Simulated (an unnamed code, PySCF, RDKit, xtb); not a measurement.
# AlSi2H4ClO: from the formula to a structure, part 2 of 2

Task: start from the formula AlSi2H4ClO, draw up candidate structures, narrow them down in stages, and characterise the one that lies lowest at 298.15 K.

xtb, the unnamed code and PySCF; isolated molecules.

**11. c361a at MP2/def2-TZVPP**

input.yaml reads:

```yaml
crystal:
  periodic: [false, false, false]
  atoms:
    - {symbol: Al, position_ang: [0.662455, 1.774460, -0.872452]}
    - {symbol: Cl, position_ang: [1.210413, 3.809968, -0.811594]}
    - {symbol: O, position_ang: [-0.380580, 1.050730, 0.320605]}
    - {symbol: Si, position_ang: [-0.547483, -0.573868, -0.114804]}
    - {symbol: Si, position_ang: [0.847867, -0.368794, -2.028140]}
    - {symbol: H, position_ang: [-1.968330, -0.910698, -0.400435]}
    - {symbol: H, position_ang: [-0.030485, -1.472409, 0.952525]}
    - {symbol: H, position_ang: [2.164340, -1.064031, -2.016928]}
    - {symbol: H, position_ang: [0.222602, -0.500895, -3.372835]}
basis:
  gaussian: {orbitals: def2-TZVPP}
correlation: {method: mp2, frozen_orbitals: {H: 0, Cl: 5, Al: 5, Si: 5, O: 1}}
```

Command:

```
dft run input.yaml --threads 2 --pin off --max-ram 4350MiB --events-out events.jsonl --progress --plain --runs-dir runs
```

What it wrote, shortened:

```text
Warning: RAYON_NUM_THREADS=2 ignored (pool sized by the plan → 2); use --threads N
Functional definition: HF
  name "HF"
[...]
1495 factors; integrals over basis functions are off by at most 1.0e-3 eV
[...]
mean field -36917.86420823 eV, -1356.7064858252 hartree, gradient 1.9e-6 eV, S^2 0.000000; 0 other end points of the search recorded, 0 dependent functions left out
21 core orbitals not correlated: weight in the atoms' cores, before any rotation towards them, 1.000 or more for the frozen orbitals, at most 0.000 for the correlated occupied ones
reference -36917.86420823 eV, -1356.7064858252 hartree; 14, 14 occupied and 220, 220 virtual orbitals, 1495 factors
second order -19.90978123 eV of doubles, -0.00000000 eV of singles
Total energy: -36937.77398945 eV, -1357.4381567899 hartree
```

It took 8.1 s on 2 threads of Arm Neoverse V1, shared host; peak memory 0.63 GiB.

**12. c624a at CCSD(T)/def2-SVP**

input.yaml reads:

```yaml
crystal:
  periodic: [false, false, false]
  atoms:
    - {symbol: Al, position_ang: [-0.797552, 0.174950, -1.235132]}
    - {symbol: Cl, position_ang: [-2.391268, 1.399743, -1.918935]}
    - {symbol: O, position_ang: [1.331776, -1.461716, -0.321190]}
    - {symbol: Si, position_ang: [1.219393, 0.149131, 0.195130]}
    - {symbol: Si, position_ang: [0.172195, -2.094844, -1.383536]}
    - {symbol: H, position_ang: [1.111800, 0.213443, 1.680985]}
    - {symbol: H, position_ang: [2.446233, 0.905444, -0.187393]}
    - {symbol: H, position_ang: [0.821531, -2.576016, -2.636656]}
    - {symbol: H, position_ang: [-0.512741, -3.267650, -0.768016]}
basis:
  gaussian:
    orbitals: def2-SVP
correlation:
  method: ccsd_t
  frozen_orbitals: {H: 0, Cl: 5, Al: 5, Si: 5, O: 1}
```

Command:

```
dft run input.yaml --threads 2 --pin off --max-ram 4350MiB --events-out events.jsonl --progress --plain --runs-dir runs
```

What it wrote, shortened:

```text
Warning: RAYON_NUM_THREADS=2 ignored (pool sized by the plan → 2); use --threads N
[... 2 set-up lines as earlier in the session ...]
[...]
982 factors; integrals over basis functions are off by at most 1.1e-3 eV
[...]
mean field -36902.20138934 eV, -1356.1308878478 hartree, gradient 1.8e-6 eV, S^2 0.000000; 0 other end points of the search recorded, 0 dependent functions left out
21 core orbitals not correlated: weight in the atoms' cores, before any rotation towards them, 1.000 or more for the frozen orbitals, at most 0.000 for the correlated occupied ones
reference -36902.20138934 eV, -1356.1308878478 hartree; 14, 14 occupied and 71, 71 virtual orbitals, 982 factors
second order -15.12855209 eV of doubles, -0.00000000 eV of singles
cycle   1  -16.00757390 eV  change   -8.8e-1 eV  update   1.1e-1
[...]
cycle  10  -16.61368633 eV  change   -3.3e-6 eV  update   1.6e-5
perturbative correction -0.46121306 eV, -0.0169492675 hartree
Total energy: -36919.27628873 eV, -1356.7583788267 hartree
```

Wall time 7.2 s (2 threads of Arm Neoverse V1, shared host).

**13. Free energies and the winner**

Energies in kcal/mol from c361a; G adds the thermal terms to the CCSD(T)/def2-SVP + MP2/def2-TZVPP - MP2/def2-SVP energy. The columns left of the relaxed level are at the tight-binding geometries.

| label | SMILES | spin | GFN2-xTB | HF/STO-3G | r2SCAN-D4/def2-SVP | B3LYP/6-31G* | HF/def2-SVP | MP2/def2-SVP | CCSD(T)/def2-SVP + MP2/def2-TZVPP - MP2/def2-SVP | G | share at equilibrium | T1 |
| --- | --- | --- | --- | --- | --- | --- | --- | --- | --- | --- | --- | --- |
| c361a | [Cl][Al]1[O][SiH2][SiH2]1 ‡ | singlet | 0.0 | 0.0 | 0.0 | 0.0 | 0.0 | 0.0 | 0.0 | 0.0 | 100.0 % | 0.015 |
| c624a | [Cl][Al]1[SiH2]O[SiH2]1 | singlet | 5.3 | 43.8 | 26.2 | 18.1 | 17.1 | 20.9 | 18.0 | 18.1 | < 0.1 % | 0.015 |
| c936c | [Cl][AlH]1[O][SiH][SiH2]1 ‡ | singlet | -6.6 | 24.7 | 31.4 | 25.7 | 29.5 | 27.9 | 27.1 | 24.7 | < 0.1 % | 0.018 |

‡ marks the bonded skeleton alone, with all bonds drawn single: no Lewis structure was assigned that passes a check against the bond lengths.

Lowest found: c361a, `[Cl][Al]1[O][SiH2][SiH2]1` ‡, a singlet of point group Cs. Bond lengths: Al1–Cl2 2.109 Å, Al1–O3 1.742 Å, O3–Si4 1.690 Å, Al1–Si5 2.442 Å, Si4–Si5 2.377 Å, Si4–H6 1.488 Å, Si4–H7 1.488 Å, Si5–H8 1.489 Å, Si5–H9 1.489 Å. Some angles: Cl2–Al1–O3 122.5°, Cl2–Al1–Si5 147.3°, O3–Al1–Si5 90.3°, Al1–O3–Si4 106.4°, O3–Si4–Si5 93.8°, Al1–Si5–Si4 69.5°, O3–Si4–H6 111.2°, O3–Si4–H7 111.2°, Si5–Si4–H6 115.2°, Si5–Si4–H7 115.2°.

```xyz
9

Al    0.6625    1.7745   -0.8725
Cl    1.2104    3.8100   -0.8116
O    -0.3806    1.0507    0.3206
Si   -0.5475   -0.5739   -0.1148
Si    0.8479   -0.3688   -2.0281
H    -1.9683   -0.9107   -0.4004
H    -0.0305   -1.4724    0.9525
H     2.1643   -1.0640   -2.0169
H     0.2226   -0.5009   -3.3728
```

‡ marks the bonded skeleton alone, with all bonds drawn single: no Lewis structure was assigned that passes a check against the bond lengths.

**14. Density, orbitals and dipole (PBE0/def2-TZVPD)**

input.yaml reads:

```yaml
crystal:
  periodic: [false, false, false]
  atoms:
    - symbol: Al
      position_ang: [0.662455, 1.774460, -0.872452]
    - symbol: Cl
      position_ang: [1.210413, 3.809968, -0.811594]
    - symbol: O
      position_ang: [-0.380580, 1.050730, 0.320605]
    - symbol: Si
      position_ang: [-0.547483, -0.573868, -0.114804]
    - symbol: Si
      position_ang: [0.847867, -0.368794, -2.028140]
    - symbol: H
      position_ang: [-1.968330, -0.910698, -0.400435]
    - symbol: H
      position_ang: [-0.030485, -1.472409, 0.952525]
    - symbol: H
      position_ang: [2.164340, -1.064031, -2.016928]
    - symbol: H
      position_ang: [0.222602, -0.500895, -3.372835]
basis:
  gaussian: {orbitals: def2-TZVPD}
total_charge: 0
hamiltonian: {xc: pbe0}
output: {forces: true, orbitals: {seedname: orbitals}}
```

Command:

```
dft run input.yaml --threads 2 --pin off --max-ram 4350MiB --events-out events.jsonl --progress --plain --runs-dir runs
```

What it wrote, shortened:

```text
Warning: RAYON_NUM_THREADS=2 ignored (pool sized by the plan → 2); use --threads N
Functional definition: PBE0
  name "PBE0"
[...]
1582 factors; their error is unknown
[...]
mean field -36977.04915883 eV, -1358.8814926431 hartree, gradient 4.5e-5 eV, S^2 0.000000; 0 other end points of the search recorded, 0 dependent functions left out
[...]
reference -36977.04920940 eV, -1358.8814945013 hartree; 35, 35 occupied and 216, 216 virtual orbitals, 1582 factors
[...]
Atom 4 at     0.847867    -0.368794    -2.028140 Å, force    -0.043810     0.052226     0.084569 eV/Å
Atom 5 at    -1.968330    -0.910698    -0.400435 Å, force     0.021323     0.033088     0.018537 eV/Å
Atom 6 at    -0.030485    -1.472409     0.952525 Å, force    -0.010042     0.042212    -0.003438 eV/Å
Atom 7 at     2.164340    -1.064031    -2.016928 Å, force    -0.027572     0.021940     0.023206 eV/Å
Atom 8 at     0.222602    -0.500895    -3.372835 Å, force    -0.005069     0.015356     0.039228 eV/Å
Dipole moment:     0.063860    -0.300896    -0.216447 e Å
```

It took 16 s on 2 threads of Arm Neoverse V1, shared host; peak memory 0.88 GiB.

**15. Frequencies after a tight-binding relaxation (GFN2-xTB)**

start.xyz reads:

```xyz
9
c361a
Al     0.662455     1.774460    -0.872452
Cl     1.210413     3.809968    -0.811594
O     -0.380580     1.050730     0.320605
Si    -0.547483    -0.573868    -0.114804
Si     0.847867    -0.368794    -2.028140
H     -1.968330    -0.910698    -0.400435
H     -0.030485    -1.472409     0.952525
H      2.164340    -1.064031    -2.016928
H      0.222602    -0.500895    -3.372835
```

Command:

```
xtb start.xyz --gfn 2 --ohess tight
```

What it wrote, shortened:

```text
[...]
         ::                     SUMMARY                     ::
         :::::::::::::::::::::::::::::::::::::::::::::::::::::
         :: total energy             -15.328129579513 Eh    ::
         :: gradient norm              0.000250589855 Eh/a0 ::
         :: HOMO-LUMO gap              2.773880967157 eV    ::
         ::.................................................::
         :: SCC energy               -15.407497580896 Eh    ::
         :: -> isotropic ES            0.070367722443 Eh    ::
         :: -> anisotropic ES         -0.003489972072 Eh    ::
         :: -> anisotropic XC         -0.002849728289 Eh    ::
         :: -> dispersion             -0.007025883202 Eh    ::
         :: repulsion energy           0.079368001383 Eh    ::
         :: add. restraining           0.000000000000 Eh    ::
         :: total charge               0.000000000000 e     ::
         :::::::::::::::::::::::::::::::::::::::::::::::::::::
[...]
          | TOTAL ENERGY              -15.328129579569 Eh   |
          | TOTAL ENTHALPY            -15.281259367476 Eh   |
          | TOTAL FREE ENERGY         -15.323483810727 Eh   |
          | GRADIENT NORM               0.000250191332 Eh/α |
[...]
```

**16. Electronic excitations (TD-B3LYP/def2-SVPD)**

An in-house driver calls PySCF's response routines at TD-B3LYP/def2-SVPD; it has no typed input.

What it wrote:

```text
coarse grid: 10064 points
cycle   1  E = -1358.6839987512  dE =  3.404e-01  |g| = 8.863e-01  |ddm| = 3.736e+00
cycle   2  E = -1357.6423159738  dE =  1.042e+00  |g| = 2.282e+00  |ddm| = 4.466e+00
cycle   3  E = -1358.8387568208  dE = -1.196e+00  |g| = 1.697e-01  |ddm| = 3.697e+00
cycle   4  E = -1358.8444740705  dE = -5.717e-03  |g| = 1.137e-01  |ddm| = 5.398e-01
cycle   5  E = -1358.8483907857  dE = -3.917e-03  |g| = 1.297e-02  |ddm| = 1.911e-01
cycle   6  E = -1358.8484456523  dE = -5.487e-05  |g| = 4.381e-03  |ddm| = 3.239e-02
cycle   7  E = -1358.8484519708  dE = -6.319e-06  |g| = 5.234e-04  |ddm| = 9.064e-03
final grid: 80184 points
cycle   8  E = -1359.0174987332  dE = -5.737e-06  |g| = 2.868e-03  |ddm| = 3.247e-02
cycle   9  E = -1359.0174957961  dE =  2.937e-06  |g| = 4.692e-03  |ddm| = 1.092e-02
cycle  10  E = -1359.0175005138  dE = -4.718e-06  |g| = 8.712e-04  |ddm| = 6.679e-03
cycle  11  E = -1359.0175006785  dE = -1.646e-07  |g| = 1.006e-04  |ddm| = 1.269e-03
cycle  12  E = -1359.0175006814  dE = -2.973e-09  |g| = 2.625e-05  |ddm| = 2.273e-04
cycle  13  E = -1359.0175006816  dE = -2.233e-10  |g| = 5.686e-06  |ddm| = 5.735e-05
converged SCF energy = -1359.0175006816

Static polarisability (au): isotropic 103.209, principal 80.454 101.774 127.399

Singlet excitations
state   eV       nm        f      main configurations
  1   4.4173    280.7   0.00788   H->L 0.98
  2   5.2848    234.6   0.18588   H->L+1 0.90
  3   5.3245    232.9   0.01529   H-1->L 0.97
  4   5.8194    213.1   0.13045   H->L+2 0.79, H-1->L+1 0.09
  5   5.9509    208.3   0.13981   H-1->L+1 0.81
  6   6.0921    203.5   0.04486   H-2->L 0.87
  7   6.3752    194.5   0.14345   H->L+3 0.87
  8   6.3990    193.8   0.00025   H-3->L 0.94

Triplet excitations (Tamm-Dancoff, eV): 3.7668 4.3875 4.8216
```

The roots found:

| excited state | energy (eV) | strength |
| --- | --- | --- |
| 1 | 4.417 | 0.0079 |
| 2 | 5.285 | 0.1859 |
| 3 | 5.324 | 0.0153 |
| 4 | 5.819 | 0.1305 |
| 5 | 5.951 | 0.1398 |
| 6 | 6.092 | 0.0449 |
| 7 | 6.375 | 0.1434 |
| 8 | 6.399 | 0.0003 |

**17. NMR shieldings (GIAO PBE0/pcSseg-1)**

An in-house driver calls PySCF's response routines at GIAO PBE0/pcSseg-1; it has no typed input.

What it wrote:

```text
coarse grid: 10064 points
cycle   1  E = -1358.5607434018  dE =  3.499e-01  |g| = 8.636e-01  |ddm| = 2.924e+00
cycle   2  E = -1357.8992314012  dE =  6.615e-01  |g| = 1.929e+00  |ddm| = 2.667e+00
cycle   3  E = -1358.7018426104  dE = -8.026e-01  |g| = 1.603e-01  |ddm| = 2.202e+00
cycle   4  E = -1358.7070738278  dE = -5.231e-03  |g| = 8.938e-02  |ddm| = 3.035e-01
cycle   5  E = -1358.7090402148  dE = -1.966e-03  |g| = 8.458e-03  |ddm| = 1.016e-01
cycle   6  E = -1358.7090593052  dE = -1.909e-05  |g| = 3.088e-03  |ddm| = 1.427e-02
cycle   7  E = -1358.7090621122  dE = -2.807e-06  |g| = 4.562e-04  |ddm| = 4.651e-03
final grid: 80184 points
cycle   8  E = -1358.7446721270  dE = -7.021e-06  |g| = 7.392e-03  |ddm| = 1.014e-02
cycle   9  E = -1358.7446492484  dE =  2.288e-05  |g| = 1.320e-02  |ddm| = 1.462e-02
cycle  10  E = -1358.7446808056  dE = -3.156e-05  |g| = 8.125e-04  |ddm| = 1.041e-02
cycle  11  E = -1358.7446809140  dE = -1.084e-07  |g| = 9.864e-05  |ddm| = 8.764e-04
cycle  12  E = -1358.7446809167  dE = -2.702e-09  |g| = 1.733e-05  |ddm| = 1.557e-04
cycle  13  E = -1358.7446809168  dE = -6.776e-11  |g| = 6.462e-06  |ddm| = 2.502e-05
converged SCF energy = -1358.7446809168

GIAO shielding tensors (ppm)
atom      isotropic    diamagn.    paramagn.     s11        s22        s33       span
  0 Al     396.359     794.552    -398.192    361.956    377.289    449.833     87.877
  1 Cl     863.243    1148.329    -285.087    702.047    798.113   1089.567    387.520
  2 O      134.805     395.160    -260.355    -72.402    190.494    286.323    358.724
  3 Si     376.145     878.095    -501.950    328.253    340.845    459.337    131.084
  4 Si     427.408     881.841    -454.433    346.605    429.215    506.404    159.799
  5 H       25.934      28.469      -2.535     22.846     23.904     31.053      8.207
  6 H       25.934      28.836      -2.902     22.846     23.904     31.053      8.207
  7 H       27.148      29.741      -2.592     24.565     24.700     32.181      7.616
  8 H       27.148      29.431      -2.282     24.565     24.699     32.181      7.616
```

Isotropic shieldings (absolute, not shifts):

| atoms | shielding (ppm) |
| --- | --- |
| Al1 | 396.4 |
| Cl2 | 863.2 |
| O3 | 134.8 |
| Si4 | 376.1 |
| Si5 | 427.4 |
| H6 | 25.93 |
| H7 | 25.93 |
| H8 | 27.15 |
| H9 | 27.15 |

**18. The cation at the same geometry (PBE0/def2-TZVPD)**

input.yaml reads:

```yaml
crystal:
  periodic: [false, false, false]
  atoms:
    - {symbol: Al, position_ang: [0.662455, 1.774460, -0.872452]}
    - {symbol: Cl, position_ang: [1.210413, 3.809968, -0.811594]}
    - {symbol: O, position_ang: [-0.380580, 1.050730, 0.320605]}
    - {symbol: Si, position_ang: [-0.547483, -0.573868, -0.114804]}
    - {symbol: Si, position_ang: [0.847867, -0.368794, -2.028140]}
    - {symbol: H, position_ang: [-1.968330, -0.910698, -0.400435]}
    - {symbol: H, position_ang: [-0.030485, -1.472409, 0.952525]}
    - {symbol: H, position_ang: [2.164340, -1.064031, -2.016928]}
    - {symbol: H, position_ang: [0.222602, -0.500895, -3.372835]}
basis:
  gaussian:
    orbitals: def2-TZVPD
total_charge: 1
magnetization:
  spin_polarized: true
  initial_magnetization: 1
hamiltonian:
  xc: {name: PBE0}
```

Command:

```
dft run input.yaml --threads 2 --pin off --max-ram 4350MiB --events-out events.jsonl --progress --plain --runs-dir runs
```

What it wrote, shortened:

```text
Warning: RAYON_NUM_THREADS=2 ignored (pool sized by the plan → 2); use --threads N
[... 2 set-up lines as earlier in the session ...]
[...]
1582 factors; their error is unknown
[...]
mean field -36967.90662287 eV, -1358.5455106435 hartree, gradient 2.4e-5 eV, S^2 0.758787; 2 other end points of the search recorded, 0 dependent functions left out
reference -36967.90667326 eV, -1358.5455124950 hartree; 35, 34 occupied and 216, 217 virtual orbitals, 1582 factors
Total energy: -36967.90667326 eV, -1358.5455124950 hartree
```

Run time: 30 s. Hardware: 2 threads of Arm Neoverse V1, shared host; peak memory 1.1 GiB.

Difference from the parent: 9.14 eV.

**19. The anion at the same geometry (PBE0/def2-TZVPD)**

Edit input.yaml of step 18 so:

```diff
@@ -13,9 +13,6 @@
 basis:
-  gaussian:
-    orbitals: def2-TZVPD
-total_charge: 1
-magnetization:
-  spin_polarized: true
-  initial_magnetization: 1
-hamiltonian:
-  xc: {name: PBE0}
+  gaussian: {orbitals: def2-TZVPD}
+total_charge: -1
+magnetization: {spin_polarized: true, initial_magnetization: 1}
+hamiltonian: {xc: pbe0}
+scf: {lower_state_search: "off"}
```

Command:

```
dft run input.yaml --threads 2 --pin off --max-ram 4350MiB --events-out events.jsonl --progress --plain --runs-dir runs
```

What it wrote, shortened:

```text
Warning: RAYON_NUM_THREADS=2 ignored (pool sized by the plan → 2); use --threads N
[... 2 set-up lines as earlier in the session ...]
[...]
1582 factors; their error is unknown
[...]
mean field -36977.34765991 eV, -1358.8924623551 hartree, gradient 6.4e-6 eV, S^2 0.760892; 0 other end points of the search recorded, 0 dependent functions left out
reference -36977.34771326 eV, -1358.8924643160 hartree; 36, 35 occupied and 215, 216 virtual orbitals, 1582 factors
Total energy: -36977.34771326 eV, -1358.8924643160 hartree
Checks for a lower state left out: stability, starts, cluster_reference, orbital_swaps, neighbouring_geometries, increment
```

It took 16 s on 2 threads of Arm Neoverse V1, shared host; peak memory 0.95 GiB.

Parent less the species with the added electron: 0.30 eV.

**20. The triplet at the same geometry (PBE0/def2-TZVPD)**

Edit input.yaml of step 19 so:

```diff
@@ -14,5 +14,3 @@
   gaussian: {orbitals: def2-TZVPD}
-total_charge: -1
-magnetization: {spin_polarized: true, initial_magnetization: 1}
 hamiltonian: {xc: pbe0}
-scf: {lower_state_search: "off"}
+magnetization: {spin_polarized: true, initial_magnetization: 2}
```

Command:

```
dft run input.yaml --threads 2 --pin off --max-ram 4350MiB --events-out events.jsonl --progress --plain --runs-dir runs
```

What it wrote, shortened:

```text
Warning: RAYON_NUM_THREADS=2 ignored (pool sized by the plan → 2); use --threads N
[... 2 set-up lines as earlier in the session ...]
[...]
1582 factors; their error is unknown
[...]
mean field -36973.43620482 eV, -1358.7487190321 hartree, gradient 4.3e-5 eV, S^2 2.006383; 6 other end points of the search recorded, 0 dependent functions left out
reference -36973.43625743 eV, -1358.7487209654 hartree; 36, 34 occupied and 215, 217 virtual orbitals, 1582 factors
Total energy: -36973.43625743 eV, -1358.7487209654 hartree
```

Run time: 41 s. Hardware: 2 threads of Arm Neoverse V1, shared host; peak memory 1.1 GiB.

It lies 3.61 eV above the singlet.

**21. Summary of results**

The summary covers parts 1 to 2.

| quantity | value |
| --- | --- |
| lowest structure found | [Cl][Al]1[O][SiH2][SiH2]1 ‡, singlet, Cs |
| next finalist | [Cl][Al]1[SiH2]O[SiH2]1, singlet, 18.1 kcal/mol higher in G |
| share at equilibrium, among the finalists | 100.0 % |
| funnel | 84 starts, 64 minima at GFN2-xTB, 20 screening runs, 4 rescued, 3 relaxed, 3 ranked |
| harmonic wavenumbers, lowest and highest (B3LYP/6-31G*) | 78 and 2252 cm⁻¹ |
| rotational constants, same geometry | 0.13, 0.0362, 0.02889 cm⁻¹ |
| dipole moment (PBE0/def2-TZVPD) | 1.81 D |
| HOMO energy (PBE0/def2-TZVPD) | -7.36 eV |
| LUMO energy (PBE0/def2-TZVPD) | -1.76 eV |
| HOMO–LUMO gap (PBE0/def2-TZVPD) | 5.60 eV |
| lowest excitation (TD-B3LYP/def2-SVPD) | 4.42 eV (f = 0.008) |
| strongest of the states computed, same level | 5.28 eV (f = 0.186) |
| lowest triplet excitation, same level, Tamm-Dancoff | 3.77 eV |
| vertical ionisation energy | 9.14 eV |
| vertical electron affinity | 0.30 eV |
| vertical triplet less singlet | +3.61 eV |

**Reading.** The search ends on `[Cl][Al]1[O][SiH2][SiH2]1` ‡. The margin of 18.1 kcal/mol over the next finalist is beyond the usual error of the last level; it says nothing of structures that weren't ranked. HF/STO-3G, r2SCAN-D4/def2-SVP, B3LYP/6-31G*, HF/def2-SVP and MP2/def2-SVP already put its bonding pattern lowest among the structures in one piece; GFN2-xTB favours the singlet [O]1[AlH2][Cl][SiH][SiH]1 ‡ (c863a, not a finalist). 7 minima inside the window were never screened. The search is not exhaustive (a finite list of starts, one conformer a finalist), so a lower isomer can't be ruled out. Patterns outside the rules of the enumeration were met only by chance. The lowest isomer need not be the one that is made and kept in a bottle, which depends on barriers.

‡ marks the bonded skeleton alone, with all bonds drawn single: no Lewis structure was assigned that passes a check against the bond lengths.
